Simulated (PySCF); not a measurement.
# BeC (triplet): the SCF solver's settings, part 2 of 4

PySCF 2.14.0; each run moves one setting of the base script, with the edits that it forces. Earlier steps stand in the parts before.

## 4. DIIS space 12

Variant 2 changes DIIS space: default → 12.

input.py

```python
from pyscf import gto, scf, mcscf, mrpt

mol = gto.M(
    atom='Be 0 0 0; C 0 0 1.67',
    basis='cc-pvtz-dk',
    charge=0,
    spin=2,
    verbose=4,
)
mf = scf.ROHF(mol)
mf = mf.sfx2c1e()
mf.diis_space = 12
mf.kernel()
mc = mcscf.CASSCF(mf, 6, 4)
mc.kernel()
mc.analyze()
mrpt.NEVPT(mc).kernel()
mf.dip_moment()
print('orbital energies (hartree):', mf.mo_energy[..., max(0, mol.nelec[1]-3):mol.nelec[0]+3].round(4))
```

Run with:

```
$ OMP_NUM_THREADS=1 python input.py
```

Output:

```text
[lines on the frontier levels of each cycle are left out]
PySCF version 2.14.0

[INPUT] verbose = 4
[INPUT] num. atoms = 2
[INPUT] num. electrons = 10
[INPUT] charge = 0
[INPUT] spin (= nelec alpha-beta = 2S) = 2
[INPUT] symmetry False subgroup None
[INPUT] Mole.unit = angstrom
[INPUT] Symbol           X                Y                Z      unit          X                Y                Z       unit  Magmom
[INPUT]  1 Be     0.000000000000   0.000000000000   0.000000000000 AA    0.000000000000   0.000000000000   0.000000000000 Bohr   0.0
[INPUT]  2 C      0.000000000000   0.000000000000   1.670000000000 AA    0.000000000000   0.000000000000   3.155842628024 Bohr   0.0

nuclear repulsion = 7.60494195334132
number of shells = 18
number of NR pGTOs = 85
number of NR cGTOs = 60
basis = cc-pvtz-dk
ecp = {}

******** <class 'pyscf.x2c.sfx2c1e.sfX2C1eROHF'> ********
method = sfX2C1eROHF
initial guess = minao
damping factor = 0
level_shift factor = 0
DIIS = <class 'pyscf.scf.diis.CDIIS'>
diis_start_cycle = 1
diis_space = 12
diis_damp = 0
SCF conv_tol = 1e-09
SCF conv_tol_grad = None
SCF max_cycles = 50
direct_scf = True
direct_scf_tol = 1e-13
num. doubly occ = 4  num. singly occ = 2

******** <class 'pyscf.x2c.sfx2c1e.SpinFreeX2CHelper'> ********
approx = 1e
xuncontract = 1
Set gradient conv threshold to 3.16228e-05
init E= -52.2191319443234
cycle= 1 E= -52.2530536286816  delta_E= -0.0339  |g|= 0.202  |ddm|= 0.746
cycle= 2 E= -52.2722307097505  delta_E= -0.0192  |g|= 0.188  |ddm|= 0.289
cycle= 3 E= -52.2858829110115  delta_E= -0.0137  |g|= 0.0314  |ddm|= 0.115
cycle= 4 E= -52.286328842624  delta_E= -0.000446  |g|= 0.0208  |ddm|= 0.0441
cycle= 5 E= -52.2865636224003  delta_E= -0.000235  |g|= 0.00283  |ddm|= 0.0236
cycle= 6 E= -52.2865807650194  delta_E= -1.71e-05  |g|= 0.00165  |ddm|= 0.00689
cycle= 7 E= -52.2865890761661  delta_E= -8.31e-06  |g|= 0.000928  |ddm|= 0.0045
cycle= 8 E= -52.2865927712406  delta_E= -3.7e-06  |g|= 0.000323  |ddm|= 0.00407
cycle= 9 E= -52.2865930707026  delta_E= -2.99e-07  |g|= 0.000113  |ddm|= 0.00135
cycle= 10 E= -52.2865930849724  delta_E= -1.43e-08  |g|= 7.71e-06  |ddm|= 0.000273
cycle= 11 E= -52.2865930850155  delta_E= -4.3e-11  |g|= 1.73e-06  |ddm|= 2.06e-05
Extra cycle  E= -52.2865930850165  delta_E= -1.03e-12  |g|= 1.75e-06  |ddm|= 3.49e-06
converged SCF energy = -52.2865930850165

******** <class 'pyscf.mcscf.mc1step.CASSCF'> ********
CAS (3e+1e, 6o), ncore = 3, nvir = 51
max_cycle_macro = 50
max_cycle_micro = 4
conv_tol = 1e-07
conv_tol_grad = None
orbital rotation max_stepsize = 0.02
orbital rotation threshold for CI restart = 0.01
augmented hessian ah_max_cycle = 30
augmented hessian ah_conv_tol = 1e-12
augmented hessian ah_linear dependence = 1e-14
augmented hessian ah_level shift = 1e-08
augmented hessian ah_start_tol = 2.5
augmented hessian ah_start_cycle = 3
augmented hessian ah_grad_trust_region = 3
kf_trust_region = 3
kf_interval = 4
ci_response_space = 4
ci_grad_trust_region = 3
with_dep4 0
natorb = False
canonicalization = True
sorting_mo_energy = False
ao2mo_level = 2
internal_rotation = False
******** <class 'pyscf.fci.direct_spin1.FCISolver'> ********
max. cycles = 50
conv_tol = 1e-08
davidson only = False
linear dependence = 1e-12
level shift = 0.001
max iter space = 12
nroots = 1
pspace_size = 400
spin = None
CASCI E = -52.3339966124742  S^2 = 2.0000000
Set conv_tol_grad to 0.000316228
macro iter   1 ( 21 JK    4 micro), CASSCF E = -52.3707559818182  dE = -3.67593693e-02  S^2 = 2.0000000
               |grad[o]|=0.116  |grad[c]|=0.0324  |ddm|=0.196  |maxRot[o]|=0.241
macro iter   2 ( 19 JK    4 micro), CASSCF E = -52.3753458908260  dE = -4.58990901e-03  S^2 = 2.0000001
               |grad[o]|=0.0344  |grad[c]|=0.00576  |ddm|=0.00829  |maxRot[o]|=0.265
macro iter   3 ( 12 JK    4 micro), CASSCF E = -52.3753935535889  dE = -4.76627630e-05  S^2 = 2.0000023
               |grad[o]|=0.00271  |grad[c]|=0.000736  |ddm|=0.00922  |maxRot[o]|=0.031
macro iter   4 (  3 JK    1 micro), CASSCF E = -52.3753939370333  dE = -3.83444373e-07  S^2 = 2.0000021
               |grad[o]|=0.000166  |grad[c]|=0.000261  |ddm|=0.000589  |maxRot[o]|=0.00182
macro iter   5 (  3 JK    1 micro), CASSCF E = -52.3753940629990  dE = -1.25965670e-07  S^2 = 2.0000019
               |grad[o]|=9.95e-05  |grad[c]|=0.000152  |ddm|=0.000152  |maxRot[o]|=0.00106
macro iter   6 (  3 JK    1 micro), CASSCF E = -52.3753941023635  dE = -3.93645649e-08  S^2 = 2.0000017
               |grad[o]|=4.46e-05  |grad[c]|=0.000104  |ddm|=0.000167  |maxRot[o]|=0.000501
1-step CASSCF converged in   6 macro ( 61 JK  15 micro) steps
CASSCF canonicalization
Density matrix diagonal elements [1.4932311  0.98393202 0.98393202 0.50051487 0.01919499 0.01919499]
CASSCF energy = -52.3753941023635
CASCI E = -52.3753941023635  E(CI) = -3.66366072591073  S^2 = 2.0000017
Natural occ [1.51043994 0.98893381 0.98893381 0.48330604 0.0141932  0.0141932 ]
Natural orbital (expansion on meta-Lowdin AOs) in CAS space
               #1        #2        #3        #4        #5
0 Be 1s         -0.00065   0.00000  -0.00000  -0.00135  -0.00000
0 Be 2s          0.64442  -0.00000   0.00000   0.57524   0.00000
0 Be 3s          0.00931  -0.00000   0.00000  -0.02752   0.00000
0 Be 4s         -0.01743   0.00000  -0.00000  -0.03460  -0.00000
0 Be 2px        -0.00000   0.17877   0.05054  -0.00000   0.16558
0 Be 2py        -0.00000  -0.05054   0.17877  -0.00000   0.77311
0 Be 2pz        -0.10844   0.00000   0.00000  -0.30095  -0.00000
0 Be 3px        -0.00000   0.01992   0.00563  -0.00000   0.00945
0 Be 3py         0.00000  -0.00563   0.01992   0.00000   0.04414
0 Be 3pz         0.04385  -0.00000   0.00000  -0.02893   0.00000
0 Be 4px        -0.00000   0.01730   0.00489   0.00000   0.00204
0 Be 4py        -0.00000  -0.00489   0.01730  -0.00000   0.00954
0 Be 4pz        -0.02238   0.00000  -0.00000  -0.09174  -0.00000
0 Be 3dxy       -0.00000  -0.00000   0.00000  -0.00000   0.00000
0 Be 3dyz        0.00000  -0.00707   0.02501   0.00000   0.01888
0 Be 3dz^2       0.07166  -0.00000  -0.00000   0.15891   0.00000
0 Be 3dxz        0.00000   0.02501   0.00707  -0.00000   0.00404
0 Be 3dx2-y2    -0.00000  -0.00000   0.00000  -0.00000   0.00000
0 Be 4dxy        0.00000   0.00000   0.00000   0.00000   0.00000
0 Be 4dyz       -0.00000   0.00301  -0.01066  -0.00000  -0.00709
0 Be 4dz^2       0.00124   0.00000  -0.00000   0.00463  -0.00000
0 Be 4dxz        0.00000  -0.01066  -0.00301   0.00000  -0.00152
0 Be 4dx2-y2    -0.00000  -0.00000  -0.00000   0.00000   0.00000
0 Be 4f-3        0.00000   0.00000  -0.00000  -0.00000  -0.00000
0 Be 4f-2        0.00000   0.00000   0.00000   0.00000   0.00000
0 Be 4f-1        0.00000   0.00327  -0.01155   0.00000  -0.04261
0 Be 4f+0        0.03124   0.00000  -0.00000   0.08439   0.00000
0 Be 4f+1        0.00000  -0.01155  -0.00327   0.00000  -0.00913
0 Be 4f+2        0.00000  -0.00000   0.00000   0.00000  -0.00000
0 Be 4f+3        0.00000   0.00000  -0.00000   0.00000   0.00000
1 C 1s          -0.00148  -0.00000   0.00000   0.00142  -0.00000
1 C 2s          -0.44695   0.00000  -0.00000   0.04604  -0.00000
1 C 3s           0.09601  -0.00000  -0.00000   0.16376   0.00000
1 C 4s          -0.00053   0.00000  -0.00000   0.02107  -0.00000
1 C 2px         -0.00000   0.93565   0.26450   0.00000  -0.04815
1 C 2py         -0.00000  -0.26450   0.93565   0.00000  -0.22483
1 C 2pz         -0.59557   0.00000  -0.00000   0.69770   0.00000
1 C 3px          0.00000  -0.10921  -0.03087   0.00000  -0.08856
1 C 3py          0.00000   0.03087  -0.10921   0.00000  -0.41351
1 C 3pz          0.01121  -0.00000  -0.00000   0.08403  -0.00000
1 C 4px         -0.00000   0.01782   0.00504  -0.00000   0.01954
1 C 4py         -0.00000  -0.00504   0.01782  -0.00000   0.09124
1 C 4pz         -0.01489  -0.00000   0.00000  -0.06827  -0.00000
1 C 3dxy        -0.00000   0.00000   0.00000  -0.00000   0.00000
1 C 3dyz         0.00000   0.01562  -0.05525   0.00000  -0.32926
1 C 3dz^2        0.00056  -0.00000   0.00000  -0.07404   0.00000
1 C 3dxz         0.00000  -0.05525  -0.01562   0.00000  -0.07052
1 C 3dx2-y2     -0.00000  -0.00000   0.00000  -0.00000   0.00000
1 C 4dxy        -0.00000  -0.00000   0.00000   0.00000   0.00000
1 C 4dyz         0.00000   0.01033  -0.03655   0.00000  -0.12200
1 C 4dz^2       -0.00026  -0.00000   0.00000  -0.03147  -0.00000
1 C 4dxz         0.00000  -0.03655  -0.01033   0.00000  -0.02613
1 C 4dx2-y2     -0.00000  -0.00000   0.00000  -0.00000   0.00000
1 C 4f-3         0.00000  -0.00000  -0.00000   0.00000  -0.00000
1 C 4f-2        -0.00000   0.00000   0.00000   0.00000   0.00000
1 C 4f-1        -0.00000  -0.00557   0.01969   0.00000   0.03210
1 C 4f+0        -0.00105   0.00000  -0.00000   0.02354   0.00000
1 C 4f+1        -0.00000   0.01969   0.00557  -0.00000   0.00687
1 C 4f+2         0.00000  -0.00000  -0.00000   0.00000   0.00000
1 C 4f+3         0.00000   0.00000   0.00000  -0.00000  -0.00000
               #6
0 Be 1s         -0.00000
0 Be 2s         -0.00000
0 Be 3s          0.00000
0 Be 4s         -0.00000
0 Be 2px        -0.77311
0 Be 2py         0.16558
0 Be 2pz         0.00000
0 Be 3px        -0.04414
0 Be 3py         0.00945
0 Be 3pz         0.00000
0 Be 4px        -0.00954
0 Be 4py         0.00204
0 Be 4pz        -0.00000
0 Be 3dxy        0.00000
0 Be 3dyz        0.00404
0 Be 3dz^2       0.00000
0 Be 3dxz       -0.01888
0 Be 3dx2-y2     0.00000
0 Be 4dxy       -0.00000
0 Be 4dyz       -0.00152
0 Be 4dz^2       0.00000
0 Be 4dxz        0.00709
0 Be 4dx2-y2     0.00000
0 Be 4f-3       -0.00000
0 Be 4f-2       -0.00000
0 Be 4f-1       -0.00913
0 Be 4f+0       -0.00000
0 Be 4f+1        0.04261
0 Be 4f+2        0.00000
0 Be 4f+3       -0.00000
1 C 1s          -0.00000
1 C 2s           0.00000
1 C 3s          -0.00000
1 C 4s          -0.00000
1 C 2px          0.22483
1 C 2py         -0.04815
1 C 2pz          0.00000
[... 134 lines left out ...]
pop of  1 C 3s            0.02876
pop of  1 C 4s            0.00089
pop of  1 C 2px           0.93570
pop of  1 C 2py           0.93570
pop of  1 C 2pz           0.93751
pop of  1 C 3px           0.01528
pop of  1 C 3py           0.01528
pop of  1 C 3pz           0.00423
pop of  1 C 4px           0.00046
pop of  1 C 4py           0.00046
pop of  1 C 4pz           0.00407
pop of  1 C 3dxy          0.00000
pop of  1 C 3dyz          0.00487
pop of  1 C 3dz^2         0.00774
pop of  1 C 3dxz          0.00487
pop of  1 C 3dx2-y2       0.00000
pop of  1 C 4dxy          0.00000
pop of  1 C 4dyz          0.00165
pop of  1 C 4dz^2         0.00096
pop of  1 C 4dxz          0.00165
pop of  1 C 4dx2-y2       0.00000
pop of  1 C 4f-3          0.00000
pop of  1 C 4f-2          0.00000
pop of  1 C 4f-1          0.00043
pop of  1 C 4f+0          0.00076
pop of  1 C 4f+1          0.00043
pop of  1 C 4f+2          0.00000
pop of  1 C 4f+3          0.00000
 ** Mulliken atomic charges  **
charge of    0Be =      0.74405
charge of    1C =     -0.74405
Mulliken spin population analysis on meta-Lowdin AOs:
 ** Mulliken pop on meta-lowdin orthogonal AOs  **
 ** Mulliken pop  **
pop of  0 Be 1s          -0.00000
pop of  0 Be 2s          -0.29235
pop of  0 Be 3s           0.00030
pop of  0 Be 4s          -0.00047
pop of  0 Be 2px          0.04114
pop of  0 Be 2py          0.04114
pop of  0 Be 2pz         -0.02396
pop of  0 Be 3px          0.00044
pop of  0 Be 3py          0.00044
pop of  0 Be 3pz          0.00144
pop of  0 Be 4px          0.00030
pop of  0 Be 4py          0.00030
pop of  0 Be 4pz         -0.00135
pop of  0 Be 3dxy         0.00000
pop of  0 Be 3dyz         0.00063
pop of  0 Be 3dz^2       -0.00869
pop of  0 Be 3dxz         0.00063
pop of  0 Be 3dx2-y2     -0.00000
pop of  0 Be 4dxy         0.00000
pop of  0 Be 4dyz         0.00011
pop of  0 Be 4dz^2       -0.00000
pop of  0 Be 4dxz         0.00011
pop of  0 Be 4dx2-y2      0.00000
pop of  0 Be 4f-3         0.00000
pop of  0 Be 4f-2         0.00000
pop of  0 Be 4f-1         0.00016
pop of  0 Be 4f+0        -0.00195
pop of  0 Be 4f+1         0.00016
pop of  0 Be 4f+2         0.00000
pop of  0 Be 4f+3         0.00000
pop of  1 C 1s            0.00000
pop of  1 C 2s            0.03828
pop of  1 C 3s           -0.01233
pop of  1 C 4s            0.00004
pop of  1 C 2px           0.85592
pop of  1 C 2py           0.85592
pop of  1 C 2pz           0.46079
pop of  1 C 3px           0.01468
pop of  1 C 3py           0.01468
pop of  1 C 3pz          -0.00042
pop of  1 C 4px           0.00044
pop of  1 C 4py           0.00044
pop of  1 C 4pz          -0.00064
pop of  1 C 3dxy          0.00000
pop of  1 C 3dyz          0.00456
pop of  1 C 3dz^2         0.00040
pop of  1 C 3dxz          0.00456
pop of  1 C 3dx2-y2       0.00000
pop of  1 C 4dxy          0.00000
pop of  1 C 4dyz          0.00159
pop of  1 C 4dz^2         0.00006
pop of  1 C 4dxz          0.00159
pop of  1 C 4dx2-y2       0.00000
pop of  1 C 4f-3          0.00000
pop of  1 C 4f-2          0.00000
pop of  1 C 4f-1          0.00041
pop of  1 C 4f+0          0.00006
pop of  1 C 4f+1          0.00041
pop of  1 C 4f+2         -0.00000
pop of  1 C 4f+3          0.00000
 ** Mulliken atomic charges  **
charge of    0Be =      4.24144
charge of    1C =      3.75856
spop of 0 Be 1s        -0.00000
spop of 0 Be 2s        -0.29235
spop of 0 Be 3s         0.00030
spop of 0 Be 4s        -0.00047
spop of 0 Be 2px        0.04114
spop of 0 Be 2py        0.04114
spop of 0 Be 2pz       -0.02396
spop of 0 Be 3px        0.00044
spop of 0 Be 3py        0.00044
spop of 0 Be 3pz        0.00144
spop of 0 Be 4px        0.00030
spop of 0 Be 4py        0.00030
spop of 0 Be 4pz       -0.00135
spop of 0 Be 3dxy       0.00000
spop of 0 Be 3dyz       0.00063
spop of 0 Be 3dz^2     -0.00869
spop of 0 Be 3dxz       0.00063
spop of 0 Be 3dx2-y2   -0.00000
spop of 0 Be 4dxy       0.00000
spop of 0 Be 4dyz       0.00011
spop of 0 Be 4dz^2     -0.00000
spop of 0 Be 4dxz       0.00011
spop of 0 Be 4dx2-y2    0.00000
spop of 0 Be 4f-3       0.00000
spop of 0 Be 4f-2       0.00000
spop of 0 Be 4f-1       0.00016
spop of 0 Be 4f+0      -0.00195
spop of 0 Be 4f+1       0.00016
spop of 0 Be 4f+2       0.00000
spop of 0 Be 4f+3       0.00000
spop of 1 C 1s          0.00000
spop of 1 C 2s          0.03828
spop of 1 C 3s         -0.01233
spop of 1 C 4s          0.00004
spop of 1 C 2px         0.85592
spop of 1 C 2py         0.85592
spop of 1 C 2pz         0.46079
spop of 1 C 3px         0.01468
spop of 1 C 3py         0.01468
spop of 1 C 3pz        -0.00042
spop of 1 C 4px         0.00044
spop of 1 C 4py         0.00044
spop of 1 C 4pz        -0.00064
spop of 1 C 3dxy        0.00000
spop of 1 C 3dyz        0.00456
spop of 1 C 3dz^2       0.00040
spop of 1 C 3dxz        0.00456
spop of 1 C 3dx2-y2     0.00000
spop of 1 C 4dxy        0.00000
spop of 1 C 4dyz        0.00159
spop of 1 C 4dz^2       0.00006
spop of 1 C 4dxz        0.00159
spop of 1 C 4dx2-y2     0.00000
spop of 1 C 4f-3        0.00000
spop of 1 C 4f-2        0.00000
spop of 1 C 4f-1        0.00041
spop of 1 C 4f+0        0.00006
spop of 1 C 4f+1        0.00041
spop of 1 C 4f+2       -0.00000
spop of 1 C 4f+3        0.00000
Mulliken atomic spins:
spin of  0Be =     -0.24144
spin of  1C =      2.24144

******** <class 'pyscf.mrpt.nevpt2.NEVPT'> ********
NEVPT2 (3e+1e, 6o), ncore = 3, nvir = 51
root = 0
Natural occ [1.51043994 0.98893381 0.98893381 0.48330604 0.0141932  0.0141932 ]
Natural orbital (expansion on meta-Lowdin AOs) in CAS space
               #1        #2        #3        #4        #5
0 Be 1s         -0.00065   0.00000  -0.00000  -0.00135  -0.00000
0 Be 2s          0.64442  -0.00000   0.00000   0.57524   0.00000
0 Be 3s          0.00931  -0.00000   0.00000  -0.02752   0.00000
0 Be 4s         -0.01743   0.00000  -0.00000  -0.03460  -0.00000
0 Be 2px        -0.00000   0.17877   0.05054  -0.00000   0.16558
0 Be 2py        -0.00000  -0.05054   0.17877  -0.00000   0.77311
0 Be 2pz        -0.10844   0.00000   0.00000  -0.30095  -0.00000
0 Be 3px        -0.00000   0.01992   0.00563  -0.00000   0.00945
0 Be 3py         0.00000  -0.00563   0.01992   0.00000   0.04414
0 Be 3pz         0.04385  -0.00000   0.00000  -0.02893   0.00000
0 Be 4px        -0.00000   0.01730   0.00489   0.00000   0.00204
0 Be 4py        -0.00000  -0.00489   0.01730  -0.00000   0.00954
0 Be 4pz        -0.02238   0.00000  -0.00000  -0.09174  -0.00000
0 Be 3dxy       -0.00000  -0.00000   0.00000  -0.00000   0.00000
0 Be 3dyz        0.00000  -0.00707   0.02501   0.00000   0.01888
0 Be 3dz^2       0.07166  -0.00000  -0.00000   0.15891   0.00000
0 Be 3dxz        0.00000   0.02501   0.00707  -0.00000   0.00404
0 Be 3dx2-y2    -0.00000  -0.00000   0.00000  -0.00000   0.00000
0 Be 4dxy        0.00000   0.00000   0.00000   0.00000   0.00000
0 Be 4dyz       -0.00000   0.00301  -0.01066  -0.00000  -0.00709
0 Be 4dz^2       0.00124   0.00000  -0.00000   0.00463  -0.00000
0 Be 4dxz        0.00000  -0.01066  -0.00301   0.00000  -0.00152
0 Be 4dx2-y2    -0.00000  -0.00000  -0.00000   0.00000   0.00000
0 Be 4f-3        0.00000   0.00000  -0.00000  -0.00000  -0.00000
0 Be 4f-2        0.00000   0.00000   0.00000   0.00000   0.00000
0 Be 4f-1        0.00000   0.00327  -0.01155   0.00000  -0.04261
0 Be 4f+0        0.03124   0.00000  -0.00000   0.08439   0.00000
0 Be 4f+1        0.00000  -0.01155  -0.00327   0.00000  -0.00913
0 Be 4f+2        0.00000  -0.00000   0.00000   0.00000  -0.00000
0 Be 4f+3        0.00000   0.00000  -0.00000   0.00000   0.00000
1 C 1s          -0.00148  -0.00000   0.00000   0.00142  -0.00000
1 C 2s          -0.44695   0.00000  -0.00000   0.04604  -0.00000
1 C 3s           0.09601  -0.00000  -0.00000   0.16376   0.00000
1 C 4s          -0.00053   0.00000  -0.00000   0.02107  -0.00000
1 C 2px         -0.00000   0.93565   0.26450   0.00000  -0.04815
1 C 2py         -0.00000  -0.26450   0.93565   0.00000  -0.22483
1 C 2pz         -0.59557   0.00000  -0.00000   0.69770   0.00000
1 C 3px          0.00000  -0.10921  -0.03087   0.00000  -0.08856
1 C 3py          0.00000   0.03087  -0.10921   0.00000  -0.41351
1 C 3pz          0.01121  -0.00000  -0.00000   0.08403  -0.00000
1 C 4px         -0.00000   0.01782   0.00504  -0.00000   0.01954
1 C 4py         -0.00000  -0.00504   0.01782  -0.00000   0.09124
1 C 4pz         -0.01489  -0.00000   0.00000  -0.06827  -0.00000
1 C 3dxy        -0.00000   0.00000   0.00000  -0.00000   0.00000
1 C 3dyz         0.00000   0.01562  -0.05525   0.00000  -0.32926
1 C 3dz^2        0.00056  -0.00000   0.00000  -0.07404   0.00000
1 C 3dxz         0.00000  -0.05525  -0.01562   0.00000  -0.07052
1 C 3dx2-y2     -0.00000  -0.00000   0.00000  -0.00000   0.00000
1 C 4dxy        -0.00000  -0.00000   0.00000   0.00000   0.00000
1 C 4dyz         0.00000   0.01033  -0.03655   0.00000  -0.12200
1 C 4dz^2       -0.00026  -0.00000   0.00000  -0.03147  -0.00000
1 C 4dxz         0.00000  -0.03655  -0.01033   0.00000  -0.02613
1 C 4dx2-y2     -0.00000  -0.00000   0.00000  -0.00000   0.00000
1 C 4f-3         0.00000  -0.00000  -0.00000   0.00000  -0.00000
1 C 4f-2        -0.00000   0.00000   0.00000   0.00000   0.00000
1 C 4f-1        -0.00000  -0.00557   0.01969   0.00000   0.03210
1 C 4f+0        -0.00105   0.00000  -0.00000   0.02354   0.00000
1 C 4f+1        -0.00000   0.01969   0.00557  -0.00000   0.00687
1 C 4f+2         0.00000  -0.00000  -0.00000   0.00000   0.00000
1 C 4f+3         0.00000   0.00000   0.00000  -0.00000  -0.00000
               #6
0 Be 1s         -0.00000
0 Be 2s         -0.00000
0 Be 3s          0.00000
0 Be 4s         -0.00000
0 Be 2px        -0.77311
0 Be 2py         0.16558
0 Be 2pz         0.00000
0 Be 3px        -0.04414
0 Be 3py         0.00945
0 Be 3pz         0.00000
0 Be 4px        -0.00954
0 Be 4py         0.00204
0 Be 4pz        -0.00000
0 Be 3dxy        0.00000
0 Be 3dyz        0.00404
0 Be 3dz^2       0.00000
0 Be 3dxz       -0.01888
0 Be 3dx2-y2     0.00000
0 Be 4dxy       -0.00000
0 Be 4dyz       -0.00152
0 Be 4dz^2       0.00000
0 Be 4dxz        0.00709
0 Be 4dx2-y2     0.00000
0 Be 4f-3       -0.00000
0 Be 4f-2       -0.00000
0 Be 4f-1       -0.00913
0 Be 4f+0       -0.00000
0 Be 4f+1        0.04261
0 Be 4f+2        0.00000
0 Be 4f+3       -0.00000
1 C 1s          -0.00000
1 C 2s           0.00000
1 C 3s          -0.00000
1 C 4s          -0.00000
1 C 2px          0.22483
1 C 2py         -0.04815
1 C 2pz          0.00000
1 C 3px          0.41351
1 C 3py         -0.08856
1 C 3pz          0.00000
1 C 4px         -0.09124
1 C 4py          0.01954
1 C 4pz          0.00000
1 C 3dxy         0.00000
1 C 3dyz        -0.07052
1 C 3dz^2        0.00000
1 C 3dxz         0.32926
1 C 3dx2-y2     -0.00000
1 C 4dxy         0.00000
1 C 4dyz        -0.02613
1 C 4dz^2        0.00000
1 C 4dxz         0.12200
1 C 4dx2-y2      0.00000
1 C 4f-3         0.00000
1 C 4f-2        -0.00000
1 C 4f-1         0.00687
1 C 4f+0        -0.00000
1 C 4f+1        -0.03210
1 C 4f+2        -0.00000
1 C 4f+3        -0.00000
<CAS-nat-orb|mo-hf>  4      4        0.98438274
<CAS-nat-orb|mo-hf>  5      5        0.98422896
<CAS-nat-orb|mo-hf>  6      6        0.98422896
<CAS-nat-orb|mo-hf>  7      7        0.93824425
<CAS-nat-orb|mo-hf>  8      8        0.41732949
<CAS-nat-orb|mo-hf>  8      9        0.56255620
<CAS-nat-orb|mo-hf>  8      12       0.41094311
<CAS-nat-orb|mo-hf>  8      21       0.43258984
<CAS-nat-orb|mo-hf>  9      8        0.56255620
<CAS-nat-orb|mo-hf>  9      9       -0.41732949
<CAS-nat-orb|mo-hf>  9      13      -0.41094311
<CAS-nat-orb|mo-hf>  9      20      -0.43258984
Sr    (-1)',   E = -0.01135311896250
Si    (+1)',   E = -0.00620109418811
Sijrs (0)  ,   E = -0.02372705432711
Sijr  (+1) ,   E = -0.00496272107858
Srsi  (-1) ,   E = -0.02383978657837
Srs   (-2) ,   E = -0.01302812758012
Sij   (+2) ,   E = -0.00088537010478
Sir   (0)' ,   E = -0.03422824186482
Nevpt2 Energy = -0.118225514684402
Dipole moment(X, Y, Z, Debye):  0.00000,  0.00000, -4.33839
orbital energies (hartree): [-4.749  -0.7291 -0.3175 -0.1173 -0.1173 -0.0303  0.0906  0.0906]
```

It took 2.7 s on 1 thread of Intel Xeon Platinum 8488C, shared host; peak memory 0.14 GiB.

This run: E(SCF) = -52.286593 Eh (no change), 11 cycles, E(CAS) − E(SCF) = -0.08880 Eh, NEVPT2 = -0.11823 Eh, μ = 4.34 D (of the SCF density).

Natural occupations of the active orbitals: 1.51, 0.99, 0.99, 0.48, 0.01, 0.01. 2 lie more than 0.1 from a whole number, so several configurations matter.

(Continued in part 3 of 4.)
